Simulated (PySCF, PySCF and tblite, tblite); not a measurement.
# C₆H₇FN₂: a path driven as rotation about a bond, and NMR exchange

How fast is rotation about a bond in C₆H₇FN₂ (`Fc1ccnn1C1CC1`), and when do the exchanging lines merge?

Computed with tblite 0.8.0 (tight binding) and PySCF 2.14.0 (DFT, with response routines of our own); each step states its level. Atoms count from 0 throughout.

## 1. The molecule as given

16 atoms, charge 0, multiplicity 1; geometry from: force field or distance geometry start.

Bonds of the start (Å): C1–C2 1.39, C1–N5 1.37, C2–C3 1.40, C2–H9 1.07, C3–H10 1.09, C3–N4 1.34, C6–C7 1.51, C6–C8 1.51, C6–H11 1.08, C7–C8 1.51, C7–H12 1.08, C7–H13 1.09, C8–H14 1.08, C8–H15 1.08, F0–C1 1.33, N4–N5 1.35, N5–C6 1.47.

## 2. GFN2-xTB relaxation, start minimum

Job settings and geometry (Å):

```
{"job": {"xc": "GFN2-xTB", "basis": "xTB", "kind": "relax"}, "charge": 0, "multiplicity": 1}
F      1.139200     2.141100    -0.393500
C      1.347200     0.848400    -0.167800
C      2.557600     0.271900     0.196200
C      2.250100    -1.090800     0.302200
N      0.966200    -1.377600     0.060200
N      0.436500    -0.167400    -0.221900
C     -0.974800     0.022000    -0.594600
C     -1.932000     0.805300     0.276800
C     -2.091900    -0.687700     0.139300
H      3.489300     0.774900     0.342600
H      2.915500    -1.912100     0.569700
H     -1.093500     0.114300    -1.664300
H     -1.591400     1.188100     1.232700
H     -2.655600     1.437300    -0.228000
H     -1.844600    -1.297700     0.991500
H     -2.925500    -1.061100    -0.440600
```

Started as:

```bash
OMP_NUM_THREADS=1 python ens_run.py task.json out
```

One launch serves the whole session.

Standard output:

```text
step      E/eV     max force
  0    -733.40634    2.306
  1    -733.52409    0.877
  2    -733.55268    0.541
  3    -733.56982    0.347
  4    -733.57678    0.347
  5    -733.59045    0.339
  6    -733.59894    0.259
  7    -733.60518    0.240
  8    -733.60987    0.173
  9    -733.61325    0.164
 10    -733.61498    0.096
 11    -733.61592    0.077
 12    -733.61676    0.083
 13    -733.61783    0.100
 14    -733.61894    0.113
 15    -733.61980    0.094
 16    -733.62041    0.063
 17    -733.62090    0.059
 18    -733.62131    0.050
 19    -733.62167    0.057
 20    -733.62203    0.044
 21    -733.62243    0.066
 22    -733.62292    0.069
 23    -733.62348    0.076
 24    -733.62405    0.075
 25    -733.62456    0.059
 26    -733.62501    0.073
 27    -733.62538    0.061
 28    -733.62571    0.046
 29    -733.62603    0.050
 30    -733.62641    0.055
 31    -733.62678    0.056
 32    -733.62704    0.035
 33    -733.62719    0.030
 34    -733.62730    0.026
 35    -733.62740    0.026
 36    -733.62751    0.022
 37    -733.62757    0.016
 38    -733.62760    0.013
 39    -733.62762    0.012
 40    -733.62766    0.015
 41    -733.62769    0.016
 42    -733.62773    0.014
 43    -733.62776    0.016
 44    -733.62778    0.016
 45    -733.62782    0.018
 46    -733.62789    0.022
 47    -733.62798    0.026
 48    -733.62812    0.031
 49    -733.62830    0.038
 50    -733.62851    0.040
 51    -733.62876    0.049
 52    -733.62900    0.048
 53    -733.62925    0.051
 54    -733.62955    0.052
 55    -733.62993    0.058
 56    -733.63040    0.059
 57    -733.63090    0.047
 58    -733.63140    0.056
 59    -733.63194    0.064
 60    -733.63260    0.071
 61    -733.63297    0.122
 62    -733.63226    0.160
 63    -733.63422    0.050
 64    -733.63469    0.051
 65    -733.63557    0.146
 66    -733.63642    0.069
 67    -733.63693    0.066
 68    -733.63803    0.162
 69    -733.63908    0.065
 70    -733.63972    0.065
 71    -733.63646    0.407
 72    -733.64303    0.090
 73    -733.64468    0.093
 74    -733.64301    0.459
 75    -733.64897    0.096
 76    -733.65091    0.092
 77    -733.64779    0.537
 78    -733.65580    0.080
 79    -733.65797    0.085
 80    -733.65412    0.488
 81    -733.66358    0.109
 82    -733.66589    0.116
 83    -733.66497    0.401
 84    -733.67212    0.108
 85    -733.67406    0.098
 86    -733.67658    0.133
 87    -733.67796    0.071
 88    -733.67861    0.057
 89    -733.67943    0.048
 90    -733.67993    0.049
 91    -733.68048    0.048
 92    -733.68093    0.064
 93    -733.68133    0.074
 94    -733.68176    0.072
 95    -733.68231    0.073
 96    -733.68295    0.070
 97    -733.68360    0.066
 98    -733.68419    0.058
 99    -733.68470    0.070
100    -733.68516    0.069
101    -733.68561    0.068
102    -733.68617    0.054
103    -733.68675    0.048
104    -733.68729    0.066
105    -733.68792    0.073
106    -733.68846    0.066
107    -733.68895    0.069
108    -733.68934    0.070
109    -733.68988    0.051
110    -733.69028    0.040
111    -733.69055    0.032
112    -733.69077    0.040
113    -733.69094    0.026
114    -733.69101    0.014
115    -733.69103    0.012
116    -733.69106    0.011
117    -733.69108    0.010
118    -733.69109    0.008
119    -733.69110    0.008
120    -733.69111    0.008
121    -733.69112    0.008
122    -733.69113    0.004
123    -733.69113    0.003
124    -733.69113    0.003
125    -733.69113    0.002
```

Relaxing gained 0.285 eV and moved the atoms by 0.86 Å on average (rms).

## 3. Relaxed scan, rotation

Job settings and geometry (Å):

```
{"job": {"xc": "GFN2-xTB", "basis": "xTB", "coordinate": [["t", [4, 5, 6, 7], 0.16666666666666666], ["t", [4, 5, 6, 8], 0.16666666666666666], ["t", [4, 5, 6, 11], 0.16666666666666666], ["t", [1, 5, 6, 7], 0.16666666666666666], ["t", [1, 5, 6, 8], 0.16666666666666666], ["t", [1, 5, 6, 11], 0.16666666666666666]], "kind": "drive"}, "charge": 0, "multiplicity": 1}
F      1.358229     1.524388    -1.693441
C      1.477066     0.644170    -0.696914
C      2.590263     0.114067    -0.093583
C      2.046354    -0.742648     0.873855
N      0.728798    -0.725895     0.850493
N      0.378993     0.125350    -0.113810
C     -0.980564     0.399785    -0.430251
C     -1.984318     0.410665     0.683656
C     -1.980047    -0.711251    -0.307925
H      3.616462     0.313162    -0.315493
H      2.564226    -1.362787     1.577160
H     -1.065832     1.114055    -1.238911
H     -1.609170     0.197066     1.671892
H     -2.776541     1.141946     0.647931
H     -1.602016    -1.664239     0.026570
H     -2.769501    -0.768890    -1.040733
```

Standard output:

```text
point  coordinate     E/eV
  0    -15.100     -733.68532
  1     -0.100     -733.67354
  2     14.800     -733.65564
  3     29.900     -733.64160
  4     44.900     -733.62755
  5     59.900     -733.62052
  6     74.900     -733.61098
  7     89.900     -733.59870
  8    105.000     -733.59543
  9    120.200     -733.61007
 10    135.200     -733.63742
 11    150.000     -733.65307
```

The highest point is number 8, 2.1 kcal/mol above the first.

## 4. Nudged elastic band, leg 1

Changed since step 3:

```diff
@@ -1,2 +1,2 @@
-{"job": {"xc": "GFN2-xTB", "basis": "xTB", "coordinate": [["t", [4, 5, 6, 7], 0.16666666666666666], ["t", [4, 5, 6, 8], 0.16666666666666666], ["t", [4, 5, 6, 11], 0.16666666666666666], ["t", [1, 5, 6, 7], 0.16666666666666666], ["t", [1, 5, 6, 8], 0.16666666666666666], ["t", [1, 5, 6, 11], 0.16666666666666666]], "kind": "drive"}, "charge": 0, "multiplicity": 1}
+{"job": {"xc": "GFN2-xTB", "basis": "xTB", "kind": "neb"}, "charge": 0, "multiplicity": 1}
 F      1.358229     1.524388    -1.693441
```

Standard output:

```text
image   E - E0 / eV
  0       0.0000
  1       0.0197
  2       0.0527
  3       0.0735
  4       0.0947
  5       0.0788
  6       0.0379
```

The highest point is number 4, 2.2 kcal/mol above the first.

## 5. Saddle search, leg 1

Job settings and geometry (Å):

```
{"job": {"xc": "GFN2-xTB", "basis": "xTB", "kind": "saddle"}, "charge": 0, "multiplicity": 1}
F      0.816702     2.011310     0.419715
C      1.229694     0.765557     0.181592
C      2.467779     0.206924     0.372373
C      2.294438    -1.111418    -0.072865
N      1.063751    -1.321619    -0.486917
N      0.402530    -0.170779    -0.329724
C     -0.979012    -0.111764    -0.670456
C     -1.883303     0.903423    -0.046759
C     -2.003521    -0.535169     0.348457
H      3.344203     0.676303     0.765364
H      3.015759    -1.902583    -0.105423
H     -1.148206    -0.411206    -1.698559
H     -1.470333     1.595178     0.668852
H     -2.647725     1.338014    -0.671708
H     -1.651576    -0.828487     1.325509
H     -2.851180    -1.103684     0.000550
```

Standard output:

```text
step      E/eV     max force
  0    -733.59643   0.0422
  1    -733.59598   0.0468
  2    -733.59463   0.1070
  3    -733.59566   0.0090
  4    -733.59530   0.0279
  5    -733.59549   0.0041
  6    -733.59535   0.0054
  7    -733.59534   0.0033
lowest wavenumbers (cm-1): -48.8 125.9 196.7 274.6 338.3 389.0
```

Point group C1; 1 imaginary mode, 49i cm⁻¹, carried by C8, C7, F0, H14. Steps downhill from it reached both ends.

## 6. Shieldings, start: BP86/pcSseg-1

Job settings and geometry (Å):

```
{"job": {"kind": "nmr", "xc": "BP86", "basis": "pcSseg-1", "pop": false}, "charge": 0, "multiplicity": 1}
F      1.358229     1.524388    -1.693441
C      1.477066     0.644170    -0.696914
C      2.590263     0.114067    -0.093583
C      2.046354    -0.742648     0.873855
N      0.728798    -0.725895     0.850493
N      0.378993     0.125350    -0.113810
C     -0.980564     0.399785    -0.430251
C     -1.984318     0.410665     0.683656
C     -1.980047    -0.711251    -0.307925
H      3.616462     0.313162    -0.315493
H      2.564226    -1.362787     1.577160
H     -1.065832     1.114055    -1.238911
H     -1.609170     0.197066     1.671892
H     -2.776541     1.141946     0.647931
H     -1.602016    -1.664239     0.026570
H     -2.769501    -0.768890    -1.040733
```

Standard output:

```text
coarse grid: 14072 points
cycle   1  E = -441.9014043726  dE =  1.561e+00  |g| = 7.108e-01  |ddm| = 3.825e+00
cycle   2  E = -441.5758810031  dE =  3.255e-01  |g| = 1.402e+00  |ddm| = 1.735e+00
cycle   3  E = -441.9960526204  dE = -4.202e-01  |g| = 2.770e-01  |ddm| = 1.294e+00
cycle   4  E = -442.0133814464  dE = -1.733e-02  |g| = 7.743e-02  |ddm| = 3.138e-01
cycle   5  E = -442.0145194198  dE = -1.138e-03  |g| = 2.925e-02  |ddm| = 9.264e-02
cycle   6  E = -442.0147001500  dE = -1.807e-04  |g| = 7.437e-03  |ddm| = 2.908e-02
cycle   7  E = -442.0147076832  dE = -7.533e-06  |g| = 4.408e-03  |ddm| = 9.154e-03
cycle   8  E = -442.0147120854  dE = -4.402e-06  |g| = 9.111e-04  |ddm| = 4.320e-03
final grid: 138440 points
cycle   9  E = -442.0917686711  dE = -7.053e-05  |g| = 7.047e-03  |ddm| = 5.257e-02
cycle  10  E = -442.0917292044  dE =  3.947e-05  |g| = 1.448e-02  |ddm| = 1.922e-02
cycle  11  E = -442.0917779352  dE = -4.873e-05  |g| = 3.614e-03  |ddm| = 1.460e-02
cycle  12  E = -442.0917811261  dE = -3.191e-06  |g| = 3.723e-04  |ddm| = 3.120e-03
cycle  13  E = -442.0917811513  dE = -2.518e-08  |g| = 1.709e-04  |ddm| = 5.054e-04
cycle  14  E = -442.0917811575  dE = -6.271e-09  |g| = 3.288e-05  |ddm| = 1.749e-04
cycle  15  E = -442.0917811576  dE = -1.106e-10  |g| = 2.351e-05  |ddm| = 4.170e-05
converged SCF energy = -442.0917811576

GIAO shielding tensors (ppm)
atom      isotropic    diamagn.    paramagn.     s11        s22        s33       span
  0 F      307.104     474.190    -167.086    218.920    293.001    409.392    190.472
  1 C       18.782     250.606    -231.824    -35.581     35.469     56.459     92.040
  2 C       91.903     263.400    -171.497     43.030     75.698    156.980    113.950
  3 C       46.530     251.140    -204.610    -38.672     43.546    134.717    173.389
  4 N      -34.316     323.356    -357.672   -241.400    -42.806    181.259    422.659
  5 N       44.661     332.074    -287.413    -30.207     46.780    117.409    147.617
  6 C      150.844     244.261     -93.417    109.068    136.954    206.510     97.442
  7 C      171.735     252.655     -80.920    140.373    170.329    204.503     64.130
  8 C      171.717     252.531     -80.813    140.340    170.334    204.478     64.138
  9 H       26.057      31.373      -5.317     23.556     26.025     28.589      5.034
 10 H       24.538      30.748      -6.210     21.926     25.547     26.141      4.215
 11 H       28.188      31.671      -3.483     20.521     29.103     34.940     14.419
 12 H       30.253      31.099      -0.846     24.117     28.943     37.697     13.580
 13 H       30.810      29.851       0.959     25.206     26.766     40.458     15.252
 14 H       30.254      31.101      -0.847     24.118     28.947     37.696     13.578
 15 H       30.812      29.856       0.955     25.209     26.766     40.460     15.251
```

It took 31 s on 1 thread of INTEL XEON PLATINUM 8581C at 2.30GHz, shared host; peak memory 0.66 GiB.

Key values: HOMO -6.01 eV, LUMO -0.54 eV; dipole 1.06 D.

## 7. Shieldings, saddle of leg 1: BP86/pcSseg-1

Job settings and geometry (Å):

```
{"job": {"kind": "nmr", "xc": "BP86", "basis": "pcSseg-1", "pop": false}, "charge": 0, "multiplicity": 1}
F      0.784228     1.942864     0.608053
C      1.218045     0.728539     0.266750
C      2.472415     0.186509     0.393280
C      2.321001    -1.097733    -0.148147
N      1.088230    -1.303967    -0.558878
N      0.404208    -0.183515    -0.305391
C     -0.977382    -0.135814    -0.649796
C     -1.896966     0.915458    -0.115407
C     -2.011245    -0.491053     0.385467
H      3.345375     0.646547     0.803974
H      3.059666    -1.866364    -0.252466
H     -1.131169    -0.501055    -1.658384
H     -1.507993     1.665170     0.553494
H     -2.655523     1.289964    -0.785701
H     -1.663324    -0.700351     1.385333
H     -2.849567    -1.095201     0.077819
```

Standard output:

```text
coarse grid: 14072 points
cycle   1  E = -441.8992035837  dE =  1.554e+00  |g| = 7.067e-01  |ddm| = 3.829e+00
cycle   2  E = -441.5793608629  dE =  3.198e-01  |g| = 1.388e+00  |ddm| = 1.702e+00
cycle   3  E = -441.9920121858  dE = -4.127e-01  |g| = 2.822e-01  |ddm| = 1.283e+00
cycle   4  E = -442.0101119115  dE = -1.810e-02  |g| = 7.553e-02  |ddm| = 3.149e-01
cycle   5  E = -442.0111770966  dE = -1.065e-03  |g| = 2.934e-02  |ddm| = 8.524e-02
cycle   6  E = -442.0113483114  dE = -1.712e-04  |g| = 1.041e-02  |ddm| = 2.899e-02
cycle   7  E = -442.0113631836  dE = -1.487e-05  |g| = 6.413e-03  |ddm| = 1.360e-02
cycle   8  E = -442.0113726917  dE = -9.508e-06  |g| = 9.234e-04  |ddm| = 5.961e-03
final grid: 138440 points
cycle   9  E = -442.0879616605  dE = -7.261e-05  |g| = 6.408e-03  |ddm| = 4.510e-02
cycle  10  E = -442.0879329258  dE =  2.873e-05  |g| = 1.254e-02  |ddm| = 1.655e-02
cycle  11  E = -442.0879690744  dE = -3.615e-05  |g| = 3.404e-03  |ddm| = 1.240e-02
cycle  12  E = -442.0879718350  dE = -2.761e-06  |g| = 3.683e-04  |ddm| = 2.952e-03
cycle  13  E = -442.0879718345  dE =  4.562e-10  |g| = 1.837e-04  |ddm| = 5.101e-04
cycle  14  E = -442.0879718415  dE = -6.996e-09  |g| = 4.069e-05  |ddm| = 1.900e-04
cycle  15  E = -442.0879718418  dE = -2.768e-10  |g| = 2.133e-05  |ddm| = 5.429e-05
converged SCF energy = -442.0879718418

GIAO shielding tensors (ppm)
atom      isotropic    diamagn.    paramagn.     s11        s22        s33       span
  0 F      303.062     475.031    -171.969    218.487    282.554    408.146    189.659
  1 C       20.635     250.249    -229.614    -30.551     40.613     51.843     82.393
  2 C       91.399     261.823    -170.424     41.180     76.616    156.400    115.220
  3 C       45.098     251.241    -206.142    -43.613     43.511    135.396    179.009
  4 N      -59.107     321.912    -381.019   -263.665    -58.228    144.571    408.236
  5 N       46.277     330.969    -284.691    -25.190     47.434    116.588    141.779
  6 C      147.508     244.164     -96.656    111.887    122.686    207.952     96.065
  7 C      175.778     254.444     -78.666    148.913    175.245    203.175     54.262
  8 C      170.923     252.524     -81.601    137.283    169.470    206.015     68.731
  9 H       26.095      31.794      -5.699     23.624     26.041     28.620      4.996
 10 H       24.390      30.063      -5.673     22.141     25.106     25.924      3.783
 11 H       28.113      30.232      -2.119     21.400     26.887     36.053     14.653
 12 H       29.702      32.456      -2.754     23.175     28.250     37.682     14.507
 13 H       30.747      29.829       0.918     25.136     26.755     40.350     15.214
 14 H       31.175      31.733      -0.559     26.138     29.281     38.105     11.967
 15 H       30.812      30.057       0.755     25.717     26.274     40.445     14.728
```

Wall time 38 s (1 thread of INTEL XEON PLATINUM 8581C at 2.30GHz, shared host); peak memory 0.67 GiB.

In short: HOMO -5.99 eV, LUMO -0.53 eV; dipole 1.40 D.

The fields below are evaluated on a grid from the run's orbitals.

Frontier orbitals at BP86/pcSseg-1, with the share of their density that lies nearest to each atom:

```csv
orbital,energy (eV),lies on
HOMO,-5.99,N4 33 %; C1 26 %; C2 20 %
LUMO,-0.53,N4 25 %; C1 21 %; N5 17 %
```

ELF in a plane through or near 10 of the atoms.

Ten even steps from '0' (0.00) to '9' (1.00):
```
0000000000000000000000000000
0000000000000000000000000000
0000000000000000000000000000
0000000000133200000000000000
0000000000477640023000000000
0000277300383771199710000000
0001899821276860699710000000
0002999957424200698643100000
0000689457535400451364100000
0000025415458742553653000000
0000004875144485566520000000
0000257264667666885552000000
0002999827626214775898300000
0004999933799400223899500000
0001899701799600001476100000
0000033000366300000000000000
0000000000011000000000000000
0000000000000000000000000000
0000000000000000000000000000
0000000000000000000000000000
```
The map spans 11.7 Å across and 9.4 Å up, centred on the molecule. Atoms in the plane (x, y in Å): F0 (-0.6, 2.1), C1 (-1.1, 0.9), C2 (-2.4, 0.6), C3 (-2.4, -0.8), N4 (-1.2, -1.3), N5 (-0.4, -0.2), C7 (2.0, 0.6), H9 (-3.3, 1.2), H10 (-3.3, -1.5), H12 (1.7, 1.6).

On the surface of density 0.002 e/bohr³ the electrostatic potential runs from -1.68 V near N4 to 0.98 V near H13.

## 8. Shieldings, end: BP86/pcSseg-1

Job settings and geometry (Å):

```
{"job": {"kind": "nmr", "xc": "BP86", "basis": "pcSseg-1", "pop": false}, "charge": 0, "multiplicity": 1}
F      0.505145     1.284970     1.481487
C      1.096369     0.414063     0.660004
C      2.422615     0.078336     0.546277
C      2.421914    -0.879315    -0.476770
N      1.204938    -1.095819    -0.932281
N      0.388006    -0.302635    -0.236418
C     -1.006937    -0.328103    -0.514344
C     -1.837408     0.918104    -0.435660
C     -2.018145    -0.168866     0.581611
H      3.245728     0.462175     1.109707
H      3.254674    -1.410426    -0.890690
H     -1.191987    -1.039841    -1.308061
H     -1.358449     1.831575    -0.120077
H     -2.599523     1.062023    -1.185367
H     -1.660515     0.011767     1.583111
H     -2.905872    -0.780098     0.539111
```

Standard output:

```text
coarse grid: 14072 points
cycle   1  E = -441.8989629999  dE =  1.560e+00  |g| = 7.046e-01  |ddm| = 3.826e+00
cycle   2  E = -441.5879147649  dE =  3.110e-01  |g| = 1.373e+00  |ddm| = 1.677e+00
cycle   3  E = -441.9912810679  dE = -4.034e-01  |g| = 2.816e-01  |ddm| = 1.267e+00
cycle   4  E = -442.0092218033  dE = -1.794e-02  |g| = 7.721e-02  |ddm| = 3.153e-01
cycle   5  E = -442.0103562790  dE = -1.134e-03  |g| = 2.979e-02  |ddm| = 8.572e-02
cycle   6  E = -442.0105323475  dE = -1.761e-04  |g| = 1.120e-02  |ddm| = 2.944e-02
cycle   7  E = -442.0105508950  dE = -1.855e-05  |g| = 6.579e-03  |ddm| = 1.455e-02
cycle   8  E = -442.0105609066  dE = -1.001e-05  |g| = 9.144e-04  |ddm| = 6.076e-03
cycle   9  E = -442.0105610545  dE = -1.478e-07  |g| = 2.363e-04  |ddm| = 8.307e-04
final grid: 138440 points
cycle  10  E = -442.0876367632  dE = -7.223e-05  |g| = 5.248e-03  |ddm| = 4.438e-02
cycle  11  E = -442.0876240514  dE =  1.271e-05  |g| = 8.815e-03  |ddm| = 1.288e-02
cycle  12  E = -442.0876420067  dE = -1.796e-05  |g| = 2.757e-03  |ddm| = 9.281e-03
cycle  13  E = -442.0876437533  dE = -1.747e-06  |g| = 3.784e-04  |ddm| = 2.455e-03
cycle  14  E = -442.0876437795  dE = -2.614e-08  |g| = 1.865e-04  |ddm| = 4.753e-04
cycle  15  E = -442.0876437867  dE = -7.183e-09  |g| = 3.119e-05  |ddm| = 1.709e-04
cycle  16  E = -442.0876437868  dE = -1.437e-10  |g| = 1.687e-05  |ddm| = 3.939e-05
converged SCF energy = -442.0876437868

GIAO shielding tensors (ppm)
atom      isotropic    diamagn.    paramagn.     s11        s22        s33       span
  0 F      308.474     475.714    -167.241    223.915    287.181    414.324    190.409
  1 C       20.720     250.543    -229.823    -29.198     39.519     51.838     81.036
  2 C       89.295     261.213    -171.918     36.954     75.397    155.532    118.578
  3 C       47.130     251.260    -204.130    -38.617     44.912    135.093    173.710
  4 N      -58.214     320.963    -379.177   -252.901    -53.271    131.530    384.431
  5 N       45.304     331.930    -286.626    -25.650     46.245    115.318    140.968
  6 C      143.915     242.099     -98.185    105.635    116.300    209.809    104.174
  7 C      174.126     254.092     -79.965    146.177    169.794    206.409     60.232
  8 C      174.141     254.176     -80.035    146.184    169.757    206.483     60.299
  9 H       26.004      31.739      -5.735     23.693     25.970     28.349      4.656
 10 H       24.553      29.831      -5.278     22.324     25.248     26.087      3.763
 11 H       27.782      30.603      -2.822     20.527     27.464     35.353     14.825
 12 H       30.294      32.244      -1.950     23.988     29.573     37.320     13.332
 13 H       30.819      30.136       0.683     25.155     26.682     40.620     15.464
 14 H       30.299      32.241      -1.942     23.985     29.584     37.328     13.343
 15 H       30.820      30.138       0.682     25.159     26.683     40.619     15.460
```

Run time: 32 s. Hardware: 1 thread of INTEL XEON PLATINUM 8581C at 2.30GHz, shared host; peak memory 0.71 GiB.

In short: HOMO -5.99 eV, LUMO -0.50 eV; dipole 1.35 D.

(Continued in part 2 of 2.)

Hardware used for the timed runs behind this: one thread of Intel Xeon Platinum 8581C. The machines were shared with other jobs.
